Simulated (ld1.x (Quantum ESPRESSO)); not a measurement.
**An RRKJ potential for Se, from input to tests**

Task: generate the file, and judge it by its errors in other configurations, its logarithmic derivatives, its ghosts and its cutoff.

Method: ld1.x (Quantum ESPRESSO) 7.5, LDA (PW92), scalar-relativistic.

**1. The atom and the settings**

Typed settings, in words:

| Quantity | Value |
| --- | --- |
| element | selenium (Se, Z = 34) |
| type | norm-conserving RRKJ (Kleinman–Bylander form) |
| frozen core | [Ar] 3d10 |
| valence charge | 6 |
| reference configuration | 4s1.75 4p4.25 |
| partial waves | 4p (bound): rc 1.85 bohr; 4d channel at 0.35 Ry: rc 1.40 bohr; 4s (bound): rc 1.35 bohr |
| local potential | the s channel |
| core correction | Bessel-smoothed model core inside 1.15 bohr |

An earlier all-electron run gives the scale for the radii.

All-electron outer shells of the reference configuration (LDA (PW92), scalar-relativistic, ld1.x):

```json
{"shell": "3p", "level (eV)": "-153.11", "outermost node (bohr)": "0.21", "outermost maximum (bohr)": "0.50"}
{"shell": "3d", "level (eV)": "-53.79", "outermost node (bohr)": "–", "outermost maximum (bohr)": "0.45"}
{"shell": "4s", "level (eV)": "-17.70", "outermost node (bohr)": "0.70", "outermost maximum (bohr)": "1.49"}
{"shell": "4p", "level (eV)": "-6.81", "outermost node (bohr)": "0.74", "outermost maximum (bohr)": "1.80"}
```

**2. Generating the potential**

Se.in

```
 &input
   title='Se', zed=34., rel=1, dft='PW', iswitch=3,
   config='[Ar] 3d10 4s1.75 4p4.25 4d-2',
   nld=3, rlderiv=2.00, eminld=-3.0, emaxld=5.0, deld=0.02
 /
 &inputp
   pseudotype=2, tm=.false., rho0=0.01, lloc=0,
   nlcc=.true., new_core_ps=.true., rcore=1.15,
   file_pseudopw='Se.UPF', file_wfcaegen='ae.wfc', file_wfcncgen='nc.wfc', file_beta='beta', file_chi='chi'
 /
3
4P  2  1   4.25   0.00  1.85  1.85  0.0
4D  3  2  -2.00   0.35  1.40  1.40  0.0
4S  1  0   1.75   0.00  1.35  1.35  0.0
 &test
   configts(1)='4s1.75 4p4.25'
 /
```

Command:

```sh
$ ld1.x < Se.in > Se.out
```

What the program wrote to Se.out (without the banner and most projector matrices):

```text
     Program LD1 v.7.5
     --------------------------- All-electron run ----------------------------

     Se
     scalar relativistic calculation

     atomic number is 34.00
     dft =PW   lsd =0 sic =0 latt =0  beta=0.20 tr2=1.0E-14
     Exchange-correlation= PW
                           (   1   4   0   0   0   0   0)
     mesh =1211 r(mesh) =  99.34906 a.u. xmin = -7.00 dx = 0.01250
     1 Ry =  13.60569312 eV, c = 137.03599908

     n l     nl                  e(Ry)          e(Ha)          e(eV)
     1 0     1S 1( 2.00)      -917.5626      -458.7813    -12484.0756
     2 0     2S 1( 2.00)      -117.9735       -58.9868     -1605.1113
     2 1     2P 1( 6.00)      -103.8772       -51.9386     -1413.3208
     3 0     3S 1( 2.00)       -15.6607        -7.8304      -213.0751
     3 1     3P 1( 6.00)       -11.2534        -5.6267      -153.1105
     3 2     3D 1(10.00)        -3.9533        -1.9766       -53.7873
     4 0     4S 1( 1.75)        -1.3007        -0.6504       -17.6971
     4 1     4P 1( 4.25)        -0.5006        -0.2503        -6.8111

     final scf error:  4.1E-15 reached in  29 iterations

     Etot =   -4853.378862 Ry,   -2426.689431 Ha,  -66033.583410 eV

     Ekin =    4950.758664 Ry,    2475.379332 Ha,   67358.503103 eV
     Encl =  -11706.203596 Ry,   -5853.101798 Ha, -159271.013756 eV
     Eh   =    2071.193695 Ry,    1035.596847 Ha,   28180.025807 eV
     Exc  =    -169.127625 Ry,     -84.563813 Ha,   -2301.098565 eV

     normalization and overlap integrals

     s(1S/1S) =  1.000000  <r> =   0.0441  <r2> =    0.0026  r(max) =   0.0287
     s(2S/2S) =  1.000000  <r> =   0.1962  <r2> =    0.0454  r(max) =   0.1651
     s(2P/2P) =  1.000000  <r> =   0.1713  <r2> =    0.0359  r(max) =   0.1318
     s(3S/3S) =  1.000000  <r> =   0.5752  <r2> =    0.3812  r(max) =   0.5021
     s(3P/3P) =  1.000000  <r> =   0.5904  <r2> =    0.4092  r(max) =   0.5021
     s(3D/3D) =  1.000000  <r> =   0.6309  <r2> =    0.4984  r(max) =   0.4487
     s(4S/4S) =  1.000000  <r> =   1.7841  <r2> =    3.6640  r(max) =   1.4898
     s(4P/4P) =  1.000000  <r> =   2.2840  <r2> =    6.1726  r(max) =   1.7970

     ------------------------ End of All-electron run ------------------------

     --------------------- Generating NC pseudopotential ---------------------

      Generating local pot.: lloc=0, matching radius rcloc =   1.3500

      Computing core charge for nlcc:

       r > 1.16 : true rho core
      Core charge pseudized with two Bessel functions
      Integrated core pseudo-charge :  10.75

      Wfc   4P  rcut= 1.866  Estimated cut-off energy=       50.02 Ry
      This function has    0 nodes for 0 < r <    1.866

      Wfc   4D  rcut= 1.417  Estimated cut-off energy=      109.60 Ry
      This function has    0 nodes for 0 < r <    1.417

     ------------------- End of pseudopotential generation -------------------

     [... the all-electron block is printed once more ...]


     Computing logarithmic derivative in   1.99852
     Computing logarithmic derivative in   1.99852
     Computing the partial wave expansion
       no projector for channel:   0
     R is outside the sphere for l=    1 j= 0.00
     R is outside the sphere for l=    2 j= 0.00

     ---------------------- Testing the pseudopotential ----------------------

     Se
     scalar relativistic calculation

     atomic number is 34.00   valence charge is  6.00
     dft =PW   lsd =0 sic =0 latt =0  beta=0.20 tr2=1.0E-14
     mesh =1211 r(mesh) =  99.34906 xmin = -7.00 dx = 0.01250

     n l     nl             e AE (Ry)        e PS (Ry)    De AE-PS (Ry)
     1 0     4S   1( 1.75)       -1.30072       -1.30072        0.00001
     2 1     4P   1( 4.25)       -0.50061       -0.50061        0.00000

     eps = 4.2E-15  iter = 11

     Etot =   -4853.378862 Ry,   -2426.689431 Ha,  -66033.583410 eV
     Etotps =   -41.267467 Ry,     -20.633734 Ha,    -561.472497 eV

     Ekin =       6.322950 Ry,       3.161475 Ha,      86.028115 eV
     Encl =     -35.632295 Ry,     -17.816148 Ha,    -484.802073 eV
     Ehrt =      15.247078 Ry,       7.623539 Ha,     207.447064 eV
     Ecxc =     -27.274451 Ry,     -13.637225 Ha,    -371.087805 eV
     (Ecc =     -22.498670 Ry,     -11.249335 Ha,    -306.110004 eV)
     Epseu=       0.069251 Ry,       0.034625 Ha,       0.942202 eV

     ---------------------- End of pseudopotential test ----------------------
```

Wall time 1.5 s (1 thread of Neoverse-V1, shared host). This counts the later configuration tests of the new file too.

Partial waves on a coarse radial grid (AE all-electron, PS pseudo):

```tsv
r (bohr)	4s AE	4s PS
0.093	0.1852	0.0273
0.185	0.1635	0.0557
0.278	-0.1622	0.0871
0.370	-0.3737	0.1224
0.463	-0.3997	0.1641
0.555	-0.2918	0.2130
0.648	-0.1140	0.2718
0.740	0.0819	0.3403
0.833	0.2712	0.4200
0.925	0.4350	0.5068
1.018	0.5707	0.5970
1.110	0.6744	0.6808
1.203	0.7504	0.7511
1.295	0.8003	0.8003
1.388	0.8289	0.8289
1.480	0.8395	0.8395
1.573	0.8357	0.8357
1.665	0.8207	0.8207
1.758	0.7969	0.7969
1.850	0.7670	0.7670
1.943	0.7323	0.7323
2.035	0.6952	0.6952
2.128	0.6559	0.6559
2.220	0.6165	0.6165
2.313	0.5767	0.5767
2.405	0.5380	0.5380
```

**3. Testing the new file in other configurations**

Se.test.in

```
 &input
   title='Se', zed=34., rel=1, dft='PW', iswitch=2,
   config='[Ar] 3d10 4s1.75 4p4.25 4d-2'
 /
 &test
   file_pseudo='Se.UPF', nconf=10,
   configts(1)='4s1.75 4p4.25',
   configts(2)='4s2 4p4',
   configts(3)='4s2 4p3',
   configts(4)='4s2 4p2',
   configts(5)='4s0 4p6',
   configts(6)='4s1 4p5',
   configts(7)='4s2 4p4.3',
   configts(8)='4s2 4p1',
   configts(9)='4s1.75 4p4.25', lsdts(9)=1,
   configts(10)='4s2 4p4', lsdts(10)=1
 /
```

Command:

```sh
$ ld1.x < Se.test.in > Se.test.out
```

Se.test.out, the pseudopotential blocks:

```text
     ---------------------- Testing the pseudopotential ----------------------

     Se
     scalar relativistic calculation

     atomic number is 34.00   valence charge is  6.00
     dft =PW   lsd =0 sic =0 latt =0  beta=0.20 tr2=1.0E-14
     mesh =1211 r(mesh) =  99.34906 xmin = -7.00 dx = 0.01250

     n l     nl             e AE (Ry)        e PS (Ry)    De AE-PS (Ry)
     1 0     4S   1( 1.75)       -1.30072       -1.30072        0.00001
     2 1     4P   1( 4.25)       -0.50061       -0.50061        0.00000

     eps = 5.4E-15  iter = 14

     Etot =   -4853.378862 Ry,   -2426.689431 Ha,  -66033.583411 eV
     Etotps =   -41.267466 Ry,     -20.633733 Ha,    -561.472480 eV

     Ekin =       6.322951 Ry,       3.161475 Ha,      86.028129 eV
     Encl =     -35.632295 Ry,     -17.816147 Ha,    -484.802069 eV
     Ehrt =      15.247078 Ry,       7.623539 Ha,     207.447061 eV
     Ecxc =     -27.274451 Ry,     -13.637225 Ha,    -371.087804 eV
     (Ecc =     -22.498670 Ry,     -11.249335 Ha,    -306.110004 eV)
     Epseu=       0.069251 Ry,       0.034625 Ha,       0.942202 eV

     ---------------------- End of pseudopotential test ----------------------

     ---------------------- Testing the pseudopotential ----------------------

     Se
     [...]
     n l     nl             e AE (Ry)        e PS (Ry)    De AE-PS (Ry)
     1 0     4S   1( 2.00)       -1.28499       -1.28454       -0.00045
     2 1     4P   1( 4.00)       -0.48916       -0.48912       -0.00005

     eps = 8.7E-15  iter = 18

     Etot =   -4853.578345 Ry,   -2426.789173 Ha,  -66036.297513 eV
     Etotps =   -41.466911 Ry,     -20.733455 Ha,    -564.186065 eV
     dEtot_ae =      -0.199483 Ry
     dEtot_ps =      -0.199445 Ry,   Delta E=      -0.000038 Ry

     [...]
     ---------------------- End of pseudopotential test ----------------------

     ---------------------- Testing the pseudopotential ----------------------

     Se
     [...]
     n l     nl             e AE (Ry)        e PS (Ry)    De AE-PS (Ry)
     1 0     4S   1( 2.00)       -1.99031       -1.99045        0.00014
     2 1     4P   1( 3.00)       -1.14542       -1.14559        0.00017

     eps = 6.3E-15  iter = 20

     Etot =   -4852.769589 Ry,   -2426.384795 Ha,  -66025.293826 eV
     Etotps =   -40.657987 Ry,     -20.328993 Ha,    -553.180088 eV
     dEtot_ae =       0.609273 Ry
     dEtot_ps =       0.609480 Ry,   Delta E=      -0.000206 Ry

     [...]
     ---------------------- End of pseudopotential test ----------------------

     ---------------------- Testing the pseudopotential ----------------------

     Se
     [...]
     n l     nl             e AE (Ry)        e PS (Ry)    De AE-PS (Ry)
     1 0     4S   1( 2.00)       -2.78630       -2.78777        0.00146
     2 1     4P   1( 2.00)       -1.88919       -1.88979        0.00059

     eps = 3.5E-15  iter =  9

     Etot =   -4851.258877 Ry,   -2425.629438 Ha,  -66004.739535 eV
     Etotps =   -39.146661 Ry,     -19.573330 Ha,    -532.617455 eV
     dEtot_ae =       2.119986 Ry
     dEtot_ps =       2.120805 Ry,   Delta E=      -0.000820 Ry

     [...]
     ---------------------- End of pseudopotential test ----------------------

     ---------------------- Testing the pseudopotential ----------------------

     Se
     [...]
     n l     nl             e AE (Ry)        e PS (Ry)    De AE-PS (Ry)
     1 0     4S   1( 0.00)       -1.40336       -1.40744        0.00408
     2 1     4P   1( 6.00)       -0.57560       -0.57632        0.00072

     eps = 1.7E-15  iter = 16

     Etot =   -4851.954000 Ry,   -2425.977000 Ha,  -66014.197177 eV
     Etotps =   -39.839725 Ry,     -19.919863 Ha,    -542.047073 eV
     dEtot_ae =       1.424862 Ry
     dEtot_ps =       1.427741 Ry,   Delta E=      -0.002879 Ry

     [...]
     ---------------------- End of pseudopotential test ----------------------

     ---------------------- Testing the pseudopotential ----------------------

     Se
     [...]
     n l     nl             e AE (Ry)        e PS (Ry)    De AE-PS (Ry)
     1 0     4S   1( 1.00)       -1.34619       -1.34775        0.00156
     2 1     4P   1( 5.00)       -0.53376       -0.53399        0.00023

     eps = 3.6E-15  iter = 16

     Etot =   -4852.774145 Ry,   -2426.387072 Ha,  -66025.355808 eV
     Etotps =   -40.662231 Ry,     -20.331115 Ha,    -553.237831 eV
     dEtot_ae =       0.604718 Ry
     dEtot_ps =       0.605236 Ry,   Delta E=      -0.000518 Ry

     [...]
     ---------------------- End of pseudopotential test ----------------------

     ---------------------- Testing the pseudopotential ----------------------

     Se
     [...]
     n l     nl             e AE (Ry)        e PS (Ry)    De AE-PS (Ry)
     1 0     4S   1( 2.00)       -1.09649       -1.09598       -0.00050
     2 1     4P   1( 4.30)       -0.31412       -0.31405       -0.00007

     eps = 5.2E-15  iter = 17

     Etot =   -4853.698519 Ry,   -2426.849260 Ha,  -66037.932564 eV
     Etotps =   -41.587090 Ry,     -20.793545 Ha,    -565.821183 eV
     dEtot_ae =      -0.319657 Ry
     dEtot_ps =      -0.319624 Ry,   Delta E=      -0.000033 Ry

     [...]
     ---------------------- End of pseudopotential test ----------------------

     ---------------------- Testing the pseudopotential ----------------------

     Se
     [...]
     n l     nl             e AE (Ry)        e PS (Ry)    De AE-PS (Ry)
     1 0     4S   1( 2.00)       -3.65172       -3.65538        0.00366
     2 1     4P   1( 1.00)       -2.70093       -2.70198        0.00105

     eps = 6.5E-15  iter =  6

     Etot =   -4848.969198 Ry,   -2424.484599 Ha,  -65973.586869 eV
     Etotps =   -36.855787 Ry,     -18.427893 Ha,    -501.448525 eV
     dEtot_ae =       4.409664 Ry
     dEtot_ps =       4.411679 Ry,   Delta E=      -0.002015 Ry

     [...]
     ---------------------- End of pseudopotential test ----------------------

     ---------------------- Testing the pseudopotential ----------------------

     Se
     [...]
     n l     nl             e AE (Ry)        e PS (Ry)    De AE-PS (Ry)
     1 0     4S   1( 1.00)       -1.34400       -1.34430        0.00031
     2 1     4P   1( 3.00)       -0.54013       -0.54061        0.00047
     1 0     4S   2( 0.75)       -1.23865       -1.23802       -0.00063
     2 1     4P   2( 1.25)       -0.44506       -0.44432       -0.00074

     eps = 4.8E-15  iter = 13

     Etot =   -4853.426751 Ry,   -2426.713375 Ha,  -66034.234966 eV
     Etotps =   -41.315966 Ry,     -20.657983 Ha,    -562.132349 eV
     dEtot_ae =      -0.047888 Ry
     dEtot_ps =      -0.048499 Ry,   Delta E=       0.000611 Ry

     [...]
     ---------------------- End of pseudopotential test ----------------------

     ---------------------- Testing the pseudopotential ----------------------

     Se
     [...]
     n l     nl             e AE (Ry)        e PS (Ry)    De AE-PS (Ry)
     1 0     4S   1( 1.00)       -1.32539       -1.32528       -0.00011
     2 1     4P   1( 3.00)       -0.52732       -0.52770        0.00038
     1 0     4S   2( 1.00)       -1.22498       -1.22372       -0.00125
     2 1     4P   2( 1.00)       -0.43370       -0.43288       -0.00082

     eps = 7.9E-15  iter = 12

     Etot =   -4853.624848 Ry,   -2426.812424 Ha,  -66036.930212 eV
     Etotps =   -41.514031 Ry,     -20.757016 Ha,    -564.827168 eV
     dEtot_ae =      -0.245985 Ry
     dEtot_ps =      -0.246565 Ry,   Delta E=       0.000580 Ry

     [...]
     ---------------------- End of pseudopotential test ----------------------
```

Excitation and ionisation energies from 4s1.75 4p4.25, with the error of the potential. Spin-polarised rows fill open shells by Hund's rule and count from the unpolarised reference.

```csv
valence configuration,charge,ΔE all-electron (eV),error AE − PS (meV)
4s2 4p4,0,-2.714,-0.5
4s2 4p3,+1,8.290,-2.8
4s2 4p2,+2,28.844,-11
4s0 4p6,0,19.386,-39
4s1 4p5,0,8.228,-7.0
4s2 4p4.3,-0.3,-4.349,-0.4
4s2 4p1,+3,59.997,-27
4s1.75 4p4.25 (spin-polarised),0,-0.652,+8.3
4s2 4p4 (spin-polarised),0,-3.347,+7.9
```

**4. Logarithmic derivatives**

Taken from the files of the generation run. The phase is arctan(r·u′/u) with u = r·R, unwrapped, with energies in Ry. A pole is an energy at which the radial function vanishes at the test radius. The pseudo phase is shifted by a multiple of π to meet the all-electron one at the reference energy. Levels narrower than the energy grid can be missing from the poles. The last column is the largest difference on the grid between −1 and +1 Ry.

```tsv
channel	radius (bohr)	reference (Ry)	poles AE	poles PS	window around the reference with phases within 0.05 rad (Ry)	largest difference near zero (rad)
s	2.00	-1.30	0.84	0.80	below 3.8	0.005
p	2.00	-0.50	2.46	2.54	the whole range	0.003
d	2.00	0.35	none	none	the whole range	0.001
```

Phases (rad) along the scan:

```tsv
E (Ry)	s AE	s PS	p AE	p PS
-3.00	1.023	1.020	1.187	1.188
-2.52	0.823	0.820	1.125	1.126
-2.04	0.368	0.365	1.028	1.029
-1.56	-0.472	-0.473	0.859	0.860
-1.08	-1.055	-1.055	0.518	0.519
-0.60	-1.308	-1.309	-0.149	-0.149
-0.12	-1.437	-1.439	-0.821	-0.820
0.36	-1.516	-1.519	-1.166	-1.164
0.84	-1.571	-1.575	-1.338	-1.335
1.32	-1.613	-1.620	-1.439	-1.435
1.80	-1.650	-1.659	-1.506	-1.501
2.28	-1.684	-1.697	-1.555	-1.549
2.76	-1.717	-1.736	-1.595	-1.587
3.24	-1.753	-1.781	-1.629	-1.620
3.72	-1.793	-1.837	-1.661	-1.649
4.20	-1.842	-1.914	-1.693	-1.677
4.68	-1.906	-2.035	-1.726	-1.706
```

**5. Plane-wave convergence, by spherical Bessel functions**

A separate test, outside the generator: the pseudo-atom's Hamiltonian at the reference potential is diagonalised in spherical Bessel functions j_l(qr) that vanish at 20 bohr, with q² up to the cutoff.

All-electron valence levels (Ry): 4p -0.5006, 4s -1.3007. The lowest levels of each channel (Ry) by cutoff; the last column sums, over occupied levels, occupation times the distance from the level at 400 Ry. A positive value at high cutoff is not a bound level.

```tsv
cutoff (Ry)	p #1	d #1	s #1	f #1	Σ f·Δε (mRy)
8	-0.4581	0.0675	-1.1647	0.1167	418.8
12	-0.4618	0.0674	-1.2524	0.1167	249.7
18	-0.4795	0.0674	-1.2867	0.1167	114.3
25	-0.4945	0.0674	-1.2878	0.1167	48.7
35	-0.5002	0.0671	-1.2934	0.1167	14.5
40	-0.5005	0.0667	-1.2970	0.1167	7.0
50	-0.5006	-1.0317	-1.2997	0.1167	2.1
60	-0.5006	-4.0147	-1.2998	0.1167	1.7
80	-0.5006	-5.5491	-1.3002	0.1167	0.9
100	-0.5006	-5.5939	-1.3006	0.1167	0.2
400	-0.5006	-5.6197	-1.3007	0.1167	0.0
```

The sum stays within 10 mRy from 40 Ry and within 1 mRy from 80 Ry. The sum leaves out empty levels, which can need more. Ghost test: ghost state, bound below the all-electron valence or empty levels of the same l: d at -76.5 eV.

**6. Outcome**

| quantity | value |
| --- | --- |
| cutoffs for 10 and 1 mRy, occupied levels | 40 Ry and 80 Ry |
| bound ghosts | d at -76.46 eV |
| largest test error (AE − PS), unpolarised tests | -39 meV, for 4s0 4p6 |
| largest phase difference near zero energy, channels read | 0.005 rad |

In words: It has a bound ghost (d), a state that the atom doesn't have, and that rules the file out. By total energies transferability is fair: the largest error is 39 meV on 19.4 eV, for 4s0 4p6. The potential is of middling hardness: the looser tolerance needs 40 Ry. The slowest occupied level is 4s: taken alone it needs 55 Ry to come within 1 mRy, against 35 Ry for 4p. Near zero energy the phases of the channels with partial waves agree within 0.005 rad. These are tests on the free atom; a crystal test is still owed.
